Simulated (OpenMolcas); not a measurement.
**CH7NOSi (SMILES CO[SiH2]N), step by step**

Wanted: the energy (HF/ANO-RCC-MB), then the energy (CASSCF(2,2)/ANO-RCC-VDZP), then the energy along one coordinate (CASPT2(2,2)/ANO-RCC-VDZP), then an energy scan (SC-NEVPT2(2,2)/ANO-RCC-VDZP), then an energy scan (MC-PDFT[tPBE](2,2)/ANO-RCC-VDZP) of CH7NOSi. 

Program for the calculation: OpenMolcas 26.06.

### 1 The structure to begin with

CH7NOSi: 11 atoms, total charge 0, spin state singlet. As SMILES, `CO[SiH2]N`. Geometry: relaxed at PBE0-D4/def2-TZVP. This is one conformer, not always the lowest.

Bond lengths: C1–O2 1.407 Å, O2–Si3 1.648 Å, Si3–N4 1.701 Å, C1–H5 1.097 Å, C1–H6 1.091 Å, C1–H7 1.097 Å, Si3–H8 1.488 Å, Si3–H9 1.488 Å, N4–H10 1.007 Å, N4–H11 1.007 Å. Some angles: C1–O2–Si3 122.1°, O2–Si3–N4 112.5°, O2–C1–H5 111.7°, O2–C1–H6 108.5°, O2–C1–H7 111.7°, O2–Si3–H8 108.4°, O2–Si3–H9 108.6°, N4–Si3–H8 108.4°, N4–Si3–H9 108.2°, Si3–N4–H10 120.7°.

### 2 A single-point energy at HF/ANO-RCC-MB (DKH2) (run 1)

Contents of mol.xyz:

```xyz
11

C     -0.655300     1.711900     0.500200
O     -0.610600     0.508700    -0.227100
Si     0.533800    -0.642700     0.054300
N      0.344700    -2.006900    -0.943700
H      0.258400     2.302900     0.362300
H     -1.501500     2.301200     0.142400
H     -0.790700     1.531800     1.573800
H      0.421900    -1.079900     1.472300
H      1.874600    -0.055000    -0.212100
H     -0.403400    -2.661100    -0.783300
H      0.593600    -1.968000    -1.918400
```

Contents of step1.inp:

```
&gateway
coord=mol.xyz
basis=ANO-RCC-MB
group=NoSym
&seward
&scf
prorbitals=0
&localisation
occupied
freeze
pipek-mezey
&localisation
fileorb=$Project.LocOrb
virtual
pipek-mezey
```

The run is started by

```
export MOLCAS_MEM=1860
pymolcas step1.inp > step1.log
```

The log of the run:

```text
--- Start Module: gateway ---
[...]
--- Stop Module: gateway /rc=_RC_ALL_IS_WELL_ ---
[...]
      Basis functions           31
[...]
       Convergence after   9 Iterations
[...]
::    Total SCF energy                               -460.6309215920
[...]
      Total spin, S                                     0.0000000000
[...]
      Total electronic charge=   42.000000
      Total            charge=   -0.000000
[...]
      Dipole Moment (debye):
      Origin of the operator (angstrom)=    0.0336   -0.2211   -0.1127
                   X=  1.7154E-01               Y= -1.7868E-01               Z=  5.5921E-02           Total=  2.5393E-01
      Quadrupole Moment (debye*angstrom):
[...]
--- Start Module: localisation ---
[...]
--- Stop Module: localisation /rc=_RC_ALL_IS_WELL_ ---
--- Start Module: localisation ---
[...]
--- Stop Module: localisation /rc=_RC_ALL_IS_WELL_ ---
[...]
```

It took 2.4 s on 1 thread of Intel Xeon 6975P-C (Granite Rapids), shared host; peak memory 0.38 GiB.

### 3 A single-point energy at CASSCF(2,2)/ANO-RCC-VDZP (DKH2, RICD fitting) (run 2)

mol.xyz is that of step 2.

Contents of step2.input:

```
* CH7NOSi CASSCF
&GATEWAY
Coord=mol.xyz
Basis=ANO-RCC-MB
Group=NoSym
&SEWARD
&RASSCF
FileOrb=$CurrDir/step1.LocOrb
Alter=2
1 13 21
1 22 31
Spin=1
Nactel=2 0 0
Inactive=20
Ras2=2
OrbListing=Nothing
>>> COPY $Project.RunFile RUNFIL1
>>> COPY $Project.RasOrb INPORB
&GATEWAY
Coord=mol.xyz
Basis=ANO-RCC-VDZP
Group=NoSym
RICD
&SEWARD
>>> COPY $Project.RunFile RUNFIL2
&EXPBAS
&RASSCF
FileOrb=$Project.ExpOrb
Spin=1
Nactel=2 0 0
Inactive=20
Ras2=2
OrbListing=Nothing
```

The run is started by

```
export MOLCAS_MEM=1860
pymolcas step2.input > step2.log
```

The log of the run:

```text
--- Start Module: gateway ---
[...]
--- Stop Module: gateway /rc=_RC_ALL_IS_WELL_ ---
[...]
      Basis functions           31
[...]
      Number of active orbitals                  2
[...]
      Spin quantum number                      0.0
[...]
      Active orbitals                            2
[...]
      Number of CSFs                             3
[...]
      Number of root(s) required                 1
[...]
      Convergence after 11 iterations
[...]
      printout of CI-coefficients larger than  0.05 for root  1
      energy=    -460.646769
      conf/sym  11     Coeff  Weight
             1  20   0.99549 0.99100
             3  02  -0.09487 0.00900
      Natural orbitals and occupation numbers for root  1
      sym 1:   1.982001   0.017999
      ************************************************************************************************************************
      *                                                    Final results                                                     *
[...]
::    RASSCF root number  1 Total energy:   -460.64676892
[...]
      Basis functions           95
[...]
--- Start Module: expbas ---
[...]
--- Stop Module: expbas /rc=_RC_ALL_IS_WELL_ ---
--- Start Module: rasscf ---
[...]
      Convergence after 14 iterations
[...]
      Natural orbitals and occupation numbers for root  1
      sym 1:   1.983479   0.016521
      ************************************************************************************************************************
      *                                                    Final results                                                     *
[...]
::    RASSCF root number  1 Total energy:   -461.03782316
[...]
      Total electronic charge=   42.000000
      Total            charge=   -0.000000
[...]
      Dipole Moment (debye):
      Origin of the operator (angstrom)=    0.0336   -0.2211   -0.1127
                   X= -1.6857E-01               Y=  2.5271E-01               Z= -3.2204E-02           Total=  3.0548E-01
      Quadrupole Moment (debye*angstrom):
[...]
--- Stop Module: rasscf /rc=_RC_ALL_IS_WELL_ ---
[...]
```

It took 7.5 s on 1 thread of Intel Xeon 6975P-C (Granite Rapids), shared host; peak memory 0.38 GiB.

### 4 The energy along one coordinate at CASPT2(2,2)/ANO-RCC-VDZP (DKH2, RICD fitting, ipea shift 0.25 Eh, pt2 variant SS) (run 3)

Contents of step3.input:

```
>>> COPY $CurrDir/step2.RasOrb $Project.RasOrb
>>> ForEach K in (1, 2, 3, 4, 5, 6, 7, 8, 9)

&GATEWAY
  Coord=$CurrDir/point$K.xyz
  Basis=ANO-RCC-VDZP
  Group=NoSym
  RICD

&SEWARD

&RASSCF
  FileOrb=$Project.RasOrb
  Spin=1
  Nactel=2 0 0
  Inactive=20
  Ras2=2
  OrbListing=Nothing

&CASPT2
  Imaginary=0.2
  Frozen=8
>>> EndDo
```

The run is started by

```
export MOLCAS_MEM=1860
pymolcas step3.input > step3.log
```

The log of the run:

```text
[...]
      Basis functions           95
[...]
      Number of active orbitals                  2
[...]
      Spin quantum number                      0.0
[...]
      Active orbitals                            2
[...]
      Number of CSFs                             3
[...]
      Number of root(s) required                 1
[...]
      Convergence after 11 iterations
[...]
      Natural orbitals and occupation numbers for root  1
      sym 1:   1.988584   0.011416
      ************************************************************************************************************************
      *                                                    Final results                                                     *
[...]
::    RASSCF root number  1 Total energy:   -461.02584630
[...]
::    CASPT2 Root  1     Total energy:   -461.63167894
[...]
      Convergence after 11 iterations
[...]
      Natural orbitals and occupation numbers for root  1
      sym 1:   1.983457   0.016543
      ************************************************************************************************************************
      *                                                    Final results                                                     *
[...]
      Convergence after 15 iterations
[...]
      Natural orbitals and occupation numbers for root  1
      sym 1:   1.839738   0.160262
      ************************************************************************************************************************
      *                                                    Final results                                                     *
[...]
      Convergence after 16 iterations
[...]
      Natural orbitals and occupation numbers for root  1
      sym 1:   1.665357   0.334643
      ************************************************************************************************************************
      *                                                    Final results                                                     *
[...]
      Convergence after 18 iterations
[...]
      Natural orbitals and occupation numbers for root  1
      sym 1:   1.341177   0.658823
      ************************************************************************************************************************
      *                                                    Final results                                                     *
[...]
::    RASSCF root number  1 Total energy:   -460.87256716
[...]
::    CASPT2 Root  1     Total energy:   -461.45981160
[...]
      Convergence after 12 iterations
[...]
::    RASSCF root number  1 Total energy:   -460.87077086
[...]
::    CASPT2 Root  1     Total energy:   -461.45502509
[...]
```

Run time: 54 s. Hardware: 1 thread of Intel Xeon 6975P-C (Granite Rapids), shared host; peak memory 0.083 GiB.

The scan, from its lowest point:

| H10–N4 (Å) | energy (kJ/mol) |
| --- | --- |
| 0.906 | 31.1 |
| 1.007 | 0.0 |
| 1.107 | 16.6 |
| 1.258 | 82.8 |
| 1.460 | 193.7 |
| 1.711 | 318.4 |
| 2.013 | 422.2 |
| 2.416 | 482.3 |
| 3.020 | 494.9 |

### 5 An energy scan at SC-NEVPT2(2,2)/ANO-RCC-VDZP (DKH2, RICD fitting, pt2 variant SC-NEVPT2) (run 4)

Contents of step4.inp:

```
* CH7NOSi NEVPT2
>>> COPY $CurrDir/step2.RasOrb $Project.RasOrb
>>> ForEach K in (1, 2, 3, 4, 5, 6, 7, 8, 9)

&GATEWAY
  COORD
  $CurrDir/point$K.xyz
  BASIS
  ANO-RCC-VDZP
  GROUP
  NoSym
  RICD

&SEWARD

&RASSCF
  FILEORB
  $Project.RasOrb
  SPIN
  1
  NACTEL
  2 0 0
  INACTIVE
  20
  RAS2
  2
  ORBLISTING
  Nothing

&CASPT2
  SC-NEVPT2
  FROZEN
  8
>>> EndDo
```

The run is started by

```
export MOLCAS_MEM=1860
pymolcas step4.inp > step4.log
```

The log of the run:

```text
[...]
      Basis functions           95
[...]
      Number of active orbitals                  2
[...]
      Spin quantum number                      0.0
[...]
      Active orbitals                            2
[...]
      Number of CSFs                             3
[...]
      Number of root(s) required                 1
[...]
      Convergence after 11 iterations
[...]
      printout of CI-coefficients larger than  0.05 for root  1
      energy=    -461.025846
      conf/sym  11     Coeff  Weight
             1  20   0.99714 0.99429
             3  02  -0.07555 0.00571
      Natural orbitals and occupation numbers for root  1
      sym 1:   1.988584   0.011416
      ************************************************************************************************************************
      *                                                    Final results                                                     *
[...]
::    RASSCF root number  1 Total energy:   -461.02584630
[...]
      E2 (Variational):          -0.6039892489
[...]
::    SC-NEVPT2 Root  1     Total energy:   -461.62977721
[...]
      Convergence after 11 iterations
[...]
      Natural orbitals and occupation numbers for root  1
      sym 1:   1.983457   0.016543
      ************************************************************************************************************************
      *                                                    Final results                                                     *
[...]
      Convergence after 15 iterations
[...]
      Natural orbitals and occupation numbers for root  1
      sym 1:   1.839738   0.160262
      ************************************************************************************************************************
      *                                                    Final results                                                     *
[...]
      Convergence after 16 iterations
[...]
      Natural orbitals and occupation numbers for root  1
      sym 1:   1.665357   0.334643
      ************************************************************************************************************************
      *                                                    Final results                                                     *
[...]
      Convergence after 18 iterations
[...]
::    RASSCF root number  1 Total energy:   -460.87256716
[...]
::    SC-NEVPT2 Root  1     Total energy:   -461.45661290
[...]
      Convergence after 12 iterations
[...]
::    RASSCF root number  1 Total energy:   -460.87077086
[...]
      E2 (Variational):          -0.5813660600
[...]
      Reference weight:           0.84203
[...]
::    SC-NEVPT2 Root  1     Total energy:   -461.45213692
[...]
```

Wall time 49 s (1 thread of Intel Xeon 6975P-C (Granite Rapids), shared host); peak memory 0.083 GiB.

The scan, from its lowest point:

| H10–N4 (Å) | energy (kJ/mol) |
| --- | --- |
| 0.906 | 32.7 |
| 1.007 | 0.0 |
| 1.107 | 15.1 |
| 1.258 | 79.9 |
| 1.460 | 190.9 |
| 1.711 | 318.4 |
| 2.013 | 426.2 |
| 2.416 | 487.4 |
| 3.020 | 499.1 |

### 6 The energy along one coordinate at MC-PDFT[tPBE](2,2)/ANO-RCC-VDZP (DKH2, RICD fitting) (run 5)

Contents of step5.inp:

```
>>> COPY $CurrDir/step2.RasOrb $Project.RasOrb
>>> ForEach K in (1, 2, 3, 4, 5, 6, 7, 8, 9)
&GATEWAY
Coord=$CurrDir/point$K.xyz
Basis=ANO-RCC-VDZP
Group=NoSym
RICD
&SEWARD
&RASSCF
FileOrb=$Project.RasOrb
Spin=1
Nactel=2 0 0
Inactive=20
Ras2=2
OrbListing=Nothing
&MCPDFT
KSDFT=T:PBE
>>> EndDo
```

The run is started by

```
export MOLCAS_MEM=1860
pymolcas step5.inp > step5.log
```

The log of the run:

```text
--- Start Module: gateway ---
[...]
      Basis functions           95
[...]
      Number of active orbitals                  2
[...]
      Spin quantum number                      0.0
[...]
      Active orbitals                            2
[...]
      Number of CSFs                             3
[...]
      Number of root(s) required                 1
[...]
      Convergence after 11 iterations
[...]
      printout of CI-coefficients larger than  0.05 for root  1
      energy=    -461.025846
      conf/sym  11     Coeff  Weight
             1  20   0.99714 0.99429
             3  02  -0.07555 0.00571
      Natural orbitals and occupation numbers for root  1
      sym 1:   1.988584   0.011416
      ************************************************************************************************************************
      *                                                    Final results                                                     *
[...]
::    RASSCF root number  1 Total energy:   -461.02584630
[...]
::    MCPDFT root number  1 Total energy:   -462.21258779
[...]
      Convergence after 11 iterations
[...]
      Natural orbitals and occupation numbers for root  1
      sym 1:   1.983457   0.016543
      ************************************************************************************************************************
      *                                                    Final results                                                     *
[...]
      Convergence after 15 iterations
[...]
      Natural orbitals and occupation numbers for root  1
      sym 1:   1.839738   0.160262
      ************************************************************************************************************************
      *                                                    Final results                                                     *
[...]
      Convergence after 16 iterations
[...]
      Natural orbitals and occupation numbers for root  1
      sym 1:   1.665357   0.334643
      ************************************************************************************************************************
      *                                                    Final results                                                     *
[...]
      Convergence after 18 iterations
[...]
::    RASSCF root number  1 Total energy:   -460.87256716
[...]
::    MCPDFT root number  1 Total energy:   -462.03137437
[...]
      Convergence after 12 iterations
[...]
::    RASSCF root number  1 Total energy:   -460.87077086
[...]
      Total electronic charge=   42.000000
      Total            charge=   -0.000000
[...]
::    MCPDFT root number  1 Total energy:   -462.02611713
[...]
```

It took 58 s on 1 thread of Intel Xeon 6975P-C (Granite Rapids), shared host; peak memory 0.083 GiB.

The scan, from its lowest point:

| H10–N4 (Å) | energy (kJ/mol) |
| --- | --- |
| 0.906 | 31.7 |
| 1.007 | 0.0 |
| 1.107 | 15.7 |
| 1.258 | 80.9 |
| 1.460 | 192.0 |
| 1.711 | 321.5 |
| 2.013 | 436.3 |
| 2.416 | 507.5 |
| 3.020 | 521.3 |

### 7 Results

| quantity | value |
| --- | --- |
| run 1, HF/ANO-RCC-MB: total energy | -460.63092 Eh |
| run 1, HF/ANO-RCC-MB: dipole moment | 0.25 D |
| run 1, HF/ANO-RCC-MB: HOMO energy | -11.82 eV |
| run 1, HF/ANO-RCC-MB: LUMO energy | 8.07 eV |
| run 1, HF/ANO-RCC-MB: HOMO–LUMO gap | 19.89 eV |
| run 2, CASSCF(2,2)/ANO-RCC-VDZP: total energy | -461.03782 Eh |
| run 2, CASSCF(2,2)/ANO-RCC-VDZP: dipole moment (CASSCF density) | 0.31 D |
| run 3, CASPT2(2,2)/ANO-RCC-VDZP: lowest energy of the scan | -461.64351 Eh |
| run 4, SC-NEVPT2(2,2)/ANO-RCC-VDZP: lowest energy of the scan | -461.64224 Eh |
| run 5, MC-PDFT[tPBE](2,2)/ANO-RCC-VDZP: lowest energy of the scan | -462.22467 Eh |

What this shows: Mulliken charges (run 2, CASSCF(2,2)/ANO-RCC-VDZP) run from -0.65 on O2 to +0.98 on Si3.
